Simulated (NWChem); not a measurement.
# diethyl ether (C$_{4}$H$_{10}$O); SMILES CCOCC

```xyz
15

C     -0.1220     2.3425    -0.1841
C     -0.3134     0.9412     0.3691
O      0.5954     0.0730    -0.2809
C      0.6097    -1.2510     0.2203
C     -0.6003    -2.0890    -0.1910
H      0.9158     2.6908    -0.0110
H     -0.3083     2.3559    -1.2765
H     -0.8198     3.0546     0.2995
H     -0.1347     0.9277     1.4754
H     -1.3719     0.6132     0.2185
H      0.7074    -1.2416     1.3359
H      1.5372    -1.7109    -0.1814
H     -0.4751    -3.1393     0.1425
H     -0.7148    -2.0859    -1.2938
H     -1.5432    -1.7107     0.2530
```
Atoms are numbered in this order, from 1.

All runs: NWChem. Pople sets run with spherical d functions. Medium grid unless said otherwise, to which SCAN and Minnesota functionals are sensitive. The geometry was optimised at PBE-D3(BJ)/def2-SVP. Hybrids' shares of exact exchange are those that their runs print; pure functionals count as 0. The functionals differ in more than this share.

| row | share of exact exchange | highest occupied level (eV) |
|---|---|---|
| PBE/6-31G* | 0.00 | -5.36 |
| PW91/6-31G* | 0.00 | -5.41 |
| B3LYP/6-31G* | 0.20 | withheld |
| MPW1K/6-31G* | 0.43 | -8.26 |
| M05-2X/6-31G* | 0.56 | -8.69 |

### Question
Fit a straight line of the last column on the one before it, predict the withheld value, and compare with the run.

### Answer

1. Means of the 4 shown rows: x = 0.247, y = -6.930. Slope Σ(x − x̄)(y − ȳ)/Σ(x − x̄)² = -1.557/0.2535 = -6.145; intercept -5.409.
2. The shown rows scatter about the line by 0.134 (root mean square); the largest residual is -0.21, at MPW1K/6-31G*.
3. At x = 0.20 (B3LYP/6-31G*; inside the shown range) the line gives -6.64.
4. The run gives -6.74, -0.10 from the line, 0.7 times the scatter.
